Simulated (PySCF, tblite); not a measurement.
# C₆H₁₂AsN: geometry, infrared bands, NMR shifts, electronic excitations and core binding energies

Aim: predict the infrared bands, NMR shifts, electronic excitations and core binding energies of C₆H₁₂AsN (`C=N[C@@H]1CCC[AsH]C1`).

Computed with tblite 0.8.0 and PySCF 2.14.0, with density-fitted response routines of our own, on a single molecule in the gas phase. Atoms are numbered from 0 throughout.

### Step 1. Starting geometry

20 atoms, charge 0, multiplicity 1; geometry from: force field or distance geometry start.

Bonds of the start (Å): C0–N1 1.30, N1–C2 1.42, C2–C3 1.54, C3–C4 1.55, C4–C5 1.51, C5–As6 1.99, As6–C7 1.99, C7–C2 1.50, C0–H8 1.08, C0–H9 1.10, C2–H10 1.12, C3–H11 1.11, C3–H12 1.10, C4–H13 1.10, C4–H14 1.11, C5–H15 1.11, C5–H16 1.09, As6–H17 1.58, C7–H18 1.08, C7–H19 1.12.

### Step 2. Optimising the geometry with GFN2-xTB

What the job is given:

```
{"job": {"kind": "relax", "xc": "GFN2-xTB", "basis": "xTB"}, "charge": 0, "multiplicity": 1}
C      2.476600    -0.038300     0.680500
N      1.462400     0.633800     0.226400
C      0.735500     0.044900    -0.844400
C     -0.537500     0.895900    -1.043800
C     -1.160400     1.200200     0.338300
C     -2.035100     0.012800     0.665300
As    -0.744900    -1.468800     0.987400
C      0.401700    -1.405800    -0.633600
H      2.779600    -1.001300     0.285500
H      3.066300     0.359300     1.513500
H      1.324200     0.151100    -1.794500
H     -1.272200     0.289400    -1.613900
H     -0.334800     1.835400    -1.587700
H     -1.715700     2.151300     0.310300
H     -0.310700     1.300300     1.038800
H     -2.580900    -0.258600    -0.265500
H     -2.696600     0.186100     1.516400
H      0.124600    -1.098000     2.257200
H      1.252200    -2.069100    -0.542400
H     -0.239200    -1.710000    -1.497000
```

On the command line:

```bash
> OMP_NUM_THREADS=1 python probes_run.py task.json out
```

This one command runs all jobs of the session in turn.

What it wrote:

```text
step      E/eV     max force
  0    -658.12208    3.655
  1    -658.35428    3.534
  2    -658.54221    1.236
  3    -658.67826    0.860
  4    -658.75318    0.751
  5    -658.80484    0.668
  6    -658.85071    0.569
  7    -658.88639    0.474
  8    -658.91616    0.376
  9    -658.94141    0.395
 10    -658.95842    0.265
 11    -658.97228    0.257
 12    -658.98894    0.355
 13    -659.00578    0.434
 14    -659.01969    0.332
 15    -659.02929    0.226
 16    -659.03583    0.178
 17    -659.04119    0.199
 18    -659.04588    0.189
 19    -659.04917    0.109
 20    -659.05141    0.101
 21    -659.05309    0.105
 22    -659.05449    0.104
 23    -659.05567    0.077
 24    -659.05651    0.054
 25    -659.05708    0.053
 26    -659.05756    0.065
 27    -659.05809    0.069
 28    -659.05873    0.078
 29    -659.05950    0.061
 30    -659.06033    0.080
 31    -659.06114    0.084
 32    -659.06194    0.079
 33    -659.06266    0.070
 34    -659.06322    0.058
 35    -659.06361    0.055
 36    -659.06393    0.043
 37    -659.06425    0.050
 38    -659.06460    0.053
 39    -659.06500    0.058
 40    -659.06550    0.050
 41    -659.06626    0.068
 42    -659.06750    0.104
 43    -659.06945    0.136
 44    -659.07208    0.152
 45    -659.07506    0.129
 46    -659.07809    0.130
 47    -659.08134    0.138
 48    -659.08473    0.184
 49    -659.08175    0.498
 50    -659.08954    0.127
 51    -659.09147    0.122
 52    -659.09583    0.167
 53    -659.09743    0.129
 54    -659.10065    0.136
 55    -659.10403    0.122
 56    -659.10686    0.147
 57    -659.10986    0.168
 58    -659.11434    0.248
 59    -659.11866    0.177
 60    -659.12258    0.250
 61    -659.12698    0.189
 62    -659.13039    0.160
 63    -659.13550    0.154
 64    -659.14060    0.146
 65    -659.14524    0.119
 66    -659.14747    0.343
 67    -659.15030    0.167
 68    -659.15323    0.116
 69    -659.15749    0.092
 70    -659.16066    0.103
 71    -659.16316    0.124
 72    -659.16536    0.160
 73    -659.16774    0.216
 74    -659.17112    0.128
 75    -659.17405    0.120
 76    -659.17680    0.104
 77    -659.17893    0.112
 78    -659.18079    0.084
 79    -659.18260    0.115
 80    -659.18431    0.094
 81    -659.18575    0.136
 82    -659.18722    0.130
 83    -659.18867    0.117
 84    -659.19003    0.109
 85    -659.19121    0.092
 86    -659.19210    0.077
 87    -659.19284    0.062
 88    -659.19350    0.059
 89    -659.19403    0.041
 90    -659.19445    0.040
 91    -659.19483    0.071
 92    -659.19518    0.071
 93    -659.19562    0.043
 94    -659.19613    0.047
 95    -659.19659    0.042
 96    -659.19711    0.050
 97    -659.19778    0.058
 98    -659.19840    0.068
 99    -659.19902    0.051
100    -659.19960    0.048
101    -659.20006    0.035
102    -659.20036    0.117
103    -659.20060    0.045
104    -659.20079    0.029
105    -659.20088    0.017
106    -659.20093    0.019
107    -659.20098    0.019
108    -659.20103    0.021
109    -659.20107    0.023
110    -659.20110    0.016
111    -659.20112    0.010
```

Step by step: (not every step is listed)

```csv
step,energy from step 0 (eV),largest force (eV/Å)
0,0.0000,3.6546
1,-0.2322,3.5335
2,-0.4201,1.2362
3,-0.5562,0.8596
4,-0.6311,0.7515
5,-0.6828,0.6683
6,-0.7286,0.5691
7,-0.7643,0.4740
8,-0.7941,0.3757
17,-0.9191,0.1989
26,-0.9355,0.0650
35,-0.9415,0.0550
44,-0.9500,0.1518
53,-0.9754,0.1286
62,-1.0083,0.1601
71,-1.0411,0.1236
80,-1.0622,0.0941
89,-1.0720,0.0409
98,-1.0763,0.0684
106,-1.0788,0.0187
107,-1.0789,0.0191
108,-1.0789,0.0213
109,-1.0790,0.0226
110,-1.0790,0.0160
111,-1.0790,0.0100
```

Distances of close pairs at the start and the end, largest changes first:

```csv
bond,before (Å),after (Å),change (Å)
As6–H17,1.583,1.497,-0.086
C0–N1,1.299,1.249,-0.050
C7–H19,1.117,1.095,-0.022
C2–C7,1.503,1.525,+0.021
C3–C4,1.546,1.525,-0.021
C3–H11,1.110,1.094,-0.017
C5–H15,1.113,1.097,-0.016
C0–H9,1.095,1.081,-0.015
```

The end geometry stands in the next job.

### Step 3. Harmonic vibrations with GFN2-xTB

What the job is given:

```
{"job": {"kind": "ir", "xc": "GFN2-xTB", "basis": "xTB"}, "charge": 0, "multiplicity": 1}
C      2.707832     0.277195     0.461980
N      1.477749     0.067142     0.507433
C      0.739900    -0.225099    -0.686634
C     -0.294534     0.885114    -0.917406
C     -1.175464     1.152570     0.298897
C     -2.092612    -0.014080     0.631298
As    -1.114002    -1.677407     1.072024
C      0.080832    -1.587487    -0.500216
H      3.302432     0.263543    -0.459657
H      3.234255     0.485122     1.382424
H      1.407753    -0.259479    -1.572065
H     -0.914209     0.606199    -1.774316
H      0.241248     1.803637    -1.172687
H     -1.775728     2.047144     0.100882
H     -0.530691     1.363921     1.155061
H     -2.748164    -0.231731    -0.220347
H     -2.741665     0.253890     1.471009
H     -0.159315    -1.017478     2.017018
H      0.857734    -2.352587    -0.406799
H     -0.508499    -1.829450    -1.390935
```

What it wrote:

```text
mode    cm-1     km/mol
  1      65.9      4.37
  2     112.8      2.19
  3     134.8      4.49
  4     239.7      8.29
  5     261.6      0.57
  6     319.1      2.81
  7     357.3      7.55
  8     380.6      1.79
  9     444.0      3.78
 10     545.1     39.42
 11     559.1     21.96
 12     620.3      1.00
 13     665.5      1.94
 14     712.5     13.57
 15     718.3      6.17
 16     805.3     30.17
 17     844.0     23.63
 18     863.1      1.23
 19     920.9     17.42
 20     939.5      5.46
 21     985.8      6.69
 22     997.3     11.76
 23    1026.7      9.30
 24    1063.1      0.76
 25    1098.3      0.89
 26    1125.9      7.48
 27    1164.3      0.05
 28    1174.7      0.50
 29    1201.2      9.06
 30    1232.4     22.90
 31    1249.4      1.08
 32    1274.9      1.05
 33    1312.0      1.60
 34    1322.6     16.41
 35    1350.4      1.47
 36    1359.6      6.79
 37    1423.6      1.83
 38    1449.8      0.19
 39    1455.2      0.25
 40    1475.4      1.58
 41    1486.2      0.57
 42    1761.6     34.65
 43    1971.6    573.52
 44    2747.1    132.68
 45    2861.3    128.27
 46    2900.3     36.14
 47    2913.5     67.08
 48    2925.5     34.29
 49    2932.9    126.54
 50    2934.2     33.03
 51    2949.0     59.05
 52    2963.5     65.12
 53    2976.1     45.25
 54    3068.8     30.92
```

Which atoms move in the most intense modes:

```csv
cm⁻¹,km/mol,atoms
1972,573.5,H17 99 %
2747,132.7,H10 93 %
2861,128.3,H8 93 %
2914,67.1,"H19 66 %, H18 20 %"
2933,126.5,"H13 39 %, H16 37 %"
2949,59.0,"H11 60 %, H12 28 %"
2964,65.1,"H12 64 %, H11 30 %"
2976,45.2,H14 88 %
```

### Step 4. Optimising the geometry at PBE0-D3(BJ)/def2-SVP

What the job is given:

```
{"job": {"xc": "PBE0", "basis": "def2-SVP", "d3": "d3bj", "grid": 1, "shake": 0.01, "kind": "geom"}, "charge": 0, "multiplicity": 1}
C      2.728240     0.251640     0.466160
N      1.472070     0.062620     0.505280
C      0.719700    -0.227420    -0.695290
C     -0.261300     0.887370    -0.920930
C     -1.178280     1.145890     0.288350
C     -2.096520    -0.009260     0.628910
As    -1.104420    -1.679410     1.072270
C      0.096290    -1.582040    -0.505270
H      3.300600     0.268950    -0.440310
H      3.231560     0.482690     1.392450
H      1.398890    -0.262400    -1.563240
H     -0.908410     0.607110    -1.767610
H      0.212970     1.813850    -1.182280
H     -1.792410     2.049910     0.107890
H     -0.535140     1.353160     1.155320
H     -2.748690    -0.217680    -0.212870
H     -2.739730     0.265010     1.468950
H     -0.168570    -1.011640     2.022840
H      0.855590    -2.360420    -0.404510
H     -0.533440    -1.822550    -1.386020
```

What it wrote:

```text
step   0  E = -2525.37162947  max force = 0.036687
step   1  E = -2525.37883058  max force = 0.008983
step   2  E = -2525.37913367  max force = 0.005084
step   3  E = -2525.37927640  max force = 0.004599
step   4  E = -2525.37938711  max force = 0.001264
step   5  E = -2525.37943080  max force = 0.001135
step   6  E = -2525.37945057  max force = 0.000700
step   7  E = -2525.37945753  max force = 0.000221
optimisation converged
```

It took 3 min on 1 thread of Arm Neoverse V2, shared host; peak memory 0.85 GiB.

The steps of the relaxation:

```csv
step,energy from step 0 (eV),largest force component (eV/Å)
0,0.0000,1.8865
1,-0.1960,0.4619
2,-0.2042,0.2614
3,-0.2081,0.2365
4,-0.2111,0.0650
5,-0.2123,0.0584
6,-0.2128,0.0360
7,-0.2130,0.0114
```

Distances of close pairs at the start and the end, largest changes first:

```csv
bond,before (Å),after (Å),change (Å)
C0–H8,1.072,1.110,+0.038
As6–H17,1.492,1.525,+0.033
C2–C3,1.502,1.534,+0.032
C3–H12,1.073,1.102,+0.029
C2–C7,1.503,1.530,+0.026
C0–H9,1.079,1.100,+0.021
C5–H15,1.085,1.104,+0.019
C5–As6,1.993,1.977,-0.016
```

The end geometry stands in the next job.

```csv
at the end point,value
point group (found at 0.08 Å tolerance),C1
"rotational constants (GHz, main isotopes)","2.203, 1.062, 0.851"
dipole moment (D),2.12
```

### Step 5. NMR shieldings: PBE0/pcSseg-1

What the job is given:

```
{"job": {"kind": "nmr", "xc": "PBE0", "basis": "pcSseg-1"}, "charge": 0, "multiplicity": 1}
C      2.794234     0.386806     0.367029
N      1.560541     0.181430     0.525867
C      0.764711    -0.180577    -0.625393
C     -0.300923     0.896628    -0.864609
C     -1.271466     1.110608     0.292355
C     -2.153485    -0.093285     0.589486
As    -1.174047    -1.753879     1.027468
C      0.162148    -1.571459    -0.421044
H      3.303659     0.298916    -0.615490
H      3.417347     0.665926     1.229411
H      1.403321    -0.224643    -1.536006
H     -0.858982     0.625657    -1.778443
H      0.217559     1.843788    -1.085627
H     -1.910027     1.980327     0.057320
H     -0.695455     1.378334     1.192745
H     -2.791745    -0.335625    -0.278108
H     -2.835650     0.110032     1.429838
H     -0.301016    -1.113154     2.100922
H      0.960662    -2.306346    -0.234315
H     -0.346097    -1.884477    -1.347693
```

With the program's defaults for keys left out, this is: GIAO PBE0/pcSseg-1 NMR shielding, non-relativistic, gas phase.

What it wrote:

```text
coarse grid: 73200 points
cycle   1  E = -2525.5063999961  dE = -4.903e-03  |g| = 7.876e-01  |ddm| = 4.069e+00
cycle   2  E = -2525.4490092400  dE =  5.739e-02  |g| = 8.146e-01  |ddm| = 1.037e+00
cycle   3  E = -2525.5514745637  dE = -1.025e-01  |g| = 2.785e-01  |ddm| = 8.216e-01
cycle   4  E = -2525.5681361655  dE = -1.666e-02  |g| = 7.814e-02  |ddm| = 2.375e-01
cycle   5  E = -2525.5692128438  dE = -1.077e-03  |g| = 1.764e-02  |ddm| = 6.641e-02
cycle   6  E = -2525.5692920311  dE = -7.919e-05  |g| = 4.148e-03  |ddm| = 1.972e-02
cycle   7  E = -2525.5692956019  dE = -3.571e-06  |g| = 1.018e-03  |ddm| = 4.619e-03
final grid: 155784 points
cycle   8  E = -2525.5694769135  dE = -3.460e-07  |g| = 1.271e-03  |ddm| = 4.648e-03
cycle   9  E = -2525.5694766016  dE =  3.119e-07  |g| = 1.753e-03  |ddm| = 2.778e-03
cycle  10  E = -2525.5694772875  dE = -6.859e-07  |g| = 3.055e-04  |ddm| = 1.532e-03
cycle  11  E = -2525.5694773087  dE = -2.127e-08  |g| = 4.305e-05  |ddm| = 2.667e-04
cycle  12  E = -2525.5694773091  dE = -3.283e-10  |g| = 1.099e-05  |ddm| = 4.819e-05
converged SCF energy = -2525.5694773091

GIAO shielding tensors (ppm)
atom      isotropic    diamagn.    paramagn.     s11        s22        s33       span
  0 C       30.347     253.214    -222.867    -68.881     49.683    110.240    179.120
  1 N     -164.365     328.621    -492.987   -540.358   -205.156    252.417    792.775
  2 C      113.656     245.834    -132.178     84.073    105.654    151.240     67.167
  3 C      145.821     245.908    -100.087    138.011    144.631    154.821     16.810
  4 C      160.220     244.372     -84.151    149.415    159.160    172.086     22.671
  5 C      162.461     246.218     -83.756    151.691    165.002    170.690     18.999
  6 As    1579.298    2872.764   -1293.466   1486.299   1556.102   1695.492    209.194
  7 C      155.617     246.041     -90.424    142.185    154.734    169.933     27.749
  8 H       23.592      29.846      -6.254     20.026     23.597     27.152      7.125
  9 H       24.046      28.846      -4.800     22.230     23.225     26.683      4.452
 10 H       28.191      33.019      -4.829     24.588     27.448     32.536      7.949
 11 H       29.678      31.139      -1.461     26.514     27.726     34.795      8.282
 12 H       29.868      30.864      -0.997     25.085     28.357     36.162     11.077
 13 H       29.639      28.549       1.090     23.784     27.628     37.505     13.720
 14 H       28.828      29.520      -0.692     25.862     26.752     33.870      8.008
 15 H       29.963      29.115       0.848     25.303     28.271     36.316     11.012
 16 H       29.763      28.291       1.472     24.313     27.572     37.404     13.091
 17 H       26.877      28.164      -1.287     20.963     23.150     36.519     15.556
 18 H       30.118      29.892       0.225     24.657     28.459     37.237     12.580
 19 H       29.608      30.244      -0.637     25.182     28.020     35.623     10.441
```

Run time: 58 s. Hardware: 1 thread of Arm Neoverse V2, shared host; peak memory 1.1 GiB.

Shifts follow as δ = σ(reference) − σ, with reference shieldings (ppm) from runs at the same level and on the same kind of geometry: 1H TMS 31.27, 13C TMS 184.4, 15N NH3 265.7, 75As AsH3 1910. The references are single molecules in the gas phase, so shifts against H2O, NH3, PH3, H3PO4 or CFCl3 are not on the usual liquid scales and can be off by tens of ppm. Shifts against hydride references such as AlH4− lie on their own scale.

```csv
atoms,environment,σ (ppm),δ (ppm)
C0,C=N carbon,30.3,154.1
C2,sp3 CH bonded to N,113.7,70.8
C3,sp3 CH2 in a ring,145.8,38.6
C7,sp3 CH2 bonded to As,155.6,28.8
C4,sp3 CH2 in a ring,160.2,24.2
C5,sp3 CH2 bonded to As,162.5,21.9
H8,hydrogen on a C=N carbon,23.59,7.68
H9,hydrogen on a C=N carbon,24.05,7.22
H17,"hydrogen on an arsenic bonded to 2 C, in a 6-membered ring",26.88,4.39
H10,hydrogen on an sp3 CH bonded to N,28.19,3.08
H14,hydrogen on an sp3 CH2 in a ring,28.83,2.44
H19,hydrogen on an sp3 CH2 bonded to As,29.61,1.66
H13,hydrogen on an sp3 CH2 in a ring,29.64,1.63
H11,hydrogen on an sp3 CH2 in a ring,29.68,1.59
H16,hydrogen on an sp3 CH2 bonded to As,29.76,1.50
H12,hydrogen on an sp3 CH2 in a ring,29.87,1.40
H15,hydrogen on an sp3 CH2 bonded to As,29.96,1.30
H18,hydrogen on an sp3 CH2 bonded to As,30.12,1.15
N1,imine nitrogen,-164.4,430.0
As6,"arsenic bonded to 2 C, H, in a 6-membered ring",1579,331
```

The run also stored atomic charges by several schemes (e):

```csv
atoms,Mulliken,IAO,Hirshfeld,ESP fit
C0,-0.01,-0.12,0.00,0.08
N1,-0.34,-0.26,-0.12,-0.50
C2,-0.14,0.00,0.01,0.43
C3,-0.15,-0.25,-0.07,-0.02
C4,-0.19,-0.25,-0.07,0.07
C5,-0.38,-0.43,-0.12,-0.10
As6,0.09,0.33,0.15,-0.26
C7,-0.30,-0.44,-0.13,-0.09
```

Mayer bond orders: C0–N1 1.97, N1–C2 0.93, C2–C3 1.01, C3–C4 1.03, C4–C5 1.01, C5–As6 1.01, As6–C7 0.99, C7–C2 0.99.

Ring of atoms C2, C3, C4, C5, As6, C7: NICS(0) -0.4, NICS(1) -0.4, NICS(1)zz 5.4 ppm (means of both faces).

The fields below are evaluated on a grid from the run's orbitals.

Frontier orbitals at PBE0/pcSseg-1, with the share of their density that lies nearest to each atom:

```csv
orbital,energy (eV),lies on
HOMO,-6.61,"As6 60 %; H17 10 %; C5, C7 about 7 % each"
LUMO,-0.36,"N1 36 %; C0 34 %; H8, H9 about 10 % each"
```

ELF in a plane through or near 6 of the atoms.

Values, 10 rows by 14 columns:
```
0.00 0.00 0.00 0.00 0.00 0.00 0.00 0.00 0.00 0.00 0.00 0.00 0.00 0.00
0.00 0.00 0.00 0.00 0.00 0.01 0.02 0.01 0.23 0.32 0.01 0.00 0.00 0.00
0.00 0.00 0.00 0.00 0.05 0.99 0.94 0.11 0.45 0.70 0.27 0.00 0.00 0.00
0.00 0.00 0.00 0.00 0.01 0.77 0.75 0.63 0.33 0.21 0.03 0.00 0.00 0.00
0.00 0.00 0.11 0.29 0.02 0.33 0.88 0.42 0.07 0.66 0.99 0.57 0.00 0.00
0.00 0.01 0.96 1.00 0.13 0.49 0.40 0.62 0.25 0.40 0.91 0.31 0.00 0.00
0.00 0.00 0.36 0.79 0.08 0.02 0.54 0.37 0.66 0.57 0.04 0.00 0.00 0.00
0.00 0.00 0.00 0.00 0.00 0.03 0.99 0.80 0.12 0.97 0.62 0.00 0.00 0.00
0.00 0.00 0.00 0.00 0.00 0.00 0.07 0.02 0.00 0.05 0.00 0.00 0.00 0.00
0.00 0.00 0.00 0.00 0.00 0.00 0.00 0.00 0.00 0.00 0.00 0.00 0.00 0.00
```
The map spans 11.9 Å across and 9.7 Å up, centred on the molecule. Atoms in the plane (x, y in Å): C2 (-0.8, 0.1), C3 (0.2, -1.0), C7 (-0.2, 1.5), H12 (-0.3, -2.0), H15 (2.7, 0.3), H18 (-1.0, 2.3).

On the surface of density 0.002 e/bohr³ the electrostatic potential runs from -1.36 V near N1 to 0.87 V near H9.

### Step 6. TDDFT and polarisability: CAM-B3LYP/def2-SVPD

Settings changed since step 5:

```diff
@@ -1,2 +1,2 @@
-{"job": {"kind": "nmr", "xc": "PBE0", "basis": "pcSseg-1"}, "charge": 0, "multiplicity": 1}
+{"job": {"kind": "uv", "xc": "CAM-B3LYP", "basis": "def2-SVPD", "ip": true}, "charge": 0, "multiplicity": 1}
 C      2.794234     0.386806     0.367029
```

Level: TDDFT CAM-B3LYP/def2-SVPD, vertical, gas phase, core orbitals frozen in the response.

What it wrote:

```text
coarse grid: 73200 points
cycle   1  E = -2525.9010245193  dE =  2.415e-01  |g| = 4.224e-01  |ddm| = 7.002e+00
cycle   2  E = -2525.8944829303  dE =  6.542e-03  |g| = 4.940e-01  |ddm| = 1.410e+00
cycle   3  E = -2525.9441329999  dE = -4.965e-02  |g| = 8.793e-02  |ddm| = 7.134e-01
cycle   4  E = -2525.9456478405  dE = -1.515e-03  |g| = 3.637e-02  |ddm| = 1.572e-01
cycle   5  E = -2525.9459084990  dE = -2.607e-04  |g| = 6.770e-03  |ddm| = 6.234e-02
cycle   6  E = -2525.9459222136  dE = -1.371e-05  |g| = 2.121e-03  |ddm| = 1.847e-02
cycle   7  E = -2525.9459233866  dE = -1.173e-06  |g| = 6.577e-04  |ddm| = 4.455e-03
final grid: 155784 points
cycle   8  E = -2525.9460005756  dE = -3.005e-07  |g| = 7.137e-04  |ddm| = 1.602e-02
cycle   9  E = -2525.9460005127  dE =  6.287e-08  |g| = 9.127e-04  |ddm| = 3.006e-03
cycle  10  E = -2525.9460007062  dE = -1.935e-07  |g| = 1.090e-04  |ddm| = 1.242e-03
cycle  11  E = -2525.9460007088  dE = -2.600e-09  |g| = 3.696e-05  |ddm| = 2.258e-04
cycle  12  E = -2525.9460007092  dE = -3.633e-10  |g| = 1.009e-05  |ddm| = 1.289e-04
converged SCF energy = -2525.9460007092

Static polarisability (au): isotropic 107.806, principal 95.374 103.372 124.671

Singlet excitations
state   eV       nm        f      main configurations
  1   4.8327    256.6   0.00069   H-1->L 0.91
  2   6.1525    201.5   0.01516   H->L 0.84
  3   6.3122    196.4   0.06730   H->L+2 0.77
  4   6.5602    189.0   0.06024   H->L+1 0.44, H->L+4 0.23, H->L+3 0.17
  5   6.9795    177.6   0.13506   H->L+6 0.57, H->L+5 0.17
  6   7.1366    173.7   0.01363   H->L+4 0.51, H->L+1 0.24
  7   7.1833    172.6   0.06534   H-2->L 0.55, H-1->L+1 0.24
  8   7.2429    171.2   0.02150   H-1->L+1 0.50, H-2->L 0.27
  9   7.5692    163.8   0.01177   H->L+5 0.33, H-2->L+1 0.19
 10   7.6532    162.0   0.04255   H-1->L+2 0.31, H->L+3 0.17, H->L+6 0.10

Triplet excitations (Tamm-Dancoff, eV): 4.0368 4.8734 5.3464 5.5461
Vertical ionisation energy (delta-SCF) = 8.6340 eV
```

Run time: 6.6 min. Hardware: 1 thread of Arm Neoverse V2, shared host; peak memory 1.4 GiB.

The orbitals next to the gap, with their largest atomic shares:

```csv
orbital,eV,atoms
HOMO−3,-10.22,"N1 29 %, C0 24 %, C3 8 %"
HOMO−2,-9.29,"C5 19 %, As6 18 %, C7 15 %"
HOMO−1,-8.66,"N1 50 %, C0 10 %, C2 10 %"
HOMO,-7.87,"As6 59 %, C5 10 %, C7 9 %"
LUMO,0.69,"C0 37 %, N1 35 %, H8 9 %"
LUMO+1,1.32,"C0 15 %, C3 8 %, As6 7 %"
LUMO+2,1.58,"As6 28 %, C5 13 %, H16 10 %"
```

With each of the 10 states as a Gaussian band of 0.4 eV half-width at 1/e, the curve within the window shown has maxima at 176 nm (ε 9,800) L/(mol cm). Beyond the last state computed it falls off for lack of states. The curve at chosen wavelengths:

```
 nm  ε (L/mol/cm)
156          1297
161          3100
167          6088
172          8836
178          9655
183          8265
189          6706
194          5818
200          4364
205          2865
211          1365
216           613
222           193
227            66
233            21
238            15
244            20
249            24
255            28
260            27
266            23
271            19
277            13
282             9
288             5
293             3
```

Leading natural transition orbitals of singlet state 5: the hole lies on As6 61 %; H17 10 %; C5, C7 about 8 % each; the particle on As6 35 %; H17 22 %; H16, H18 about 9 % each.

Leading natural transition orbitals of singlet state 1: the hole lies on N1 62 %; H8 10 %; C2 6 %; the particle on N1 36 %; C0 34 %; H8, H9 about 11 % each.

Ground-state properties from the same run:

```csv
property,computed
dipole moment (D),2.26
polarisability (Å³),15.98
HOMO–LUMO gap (eV),8.56
−ε(HOMO) (eV),7.87
```

(Continued in part 2 of 2.)
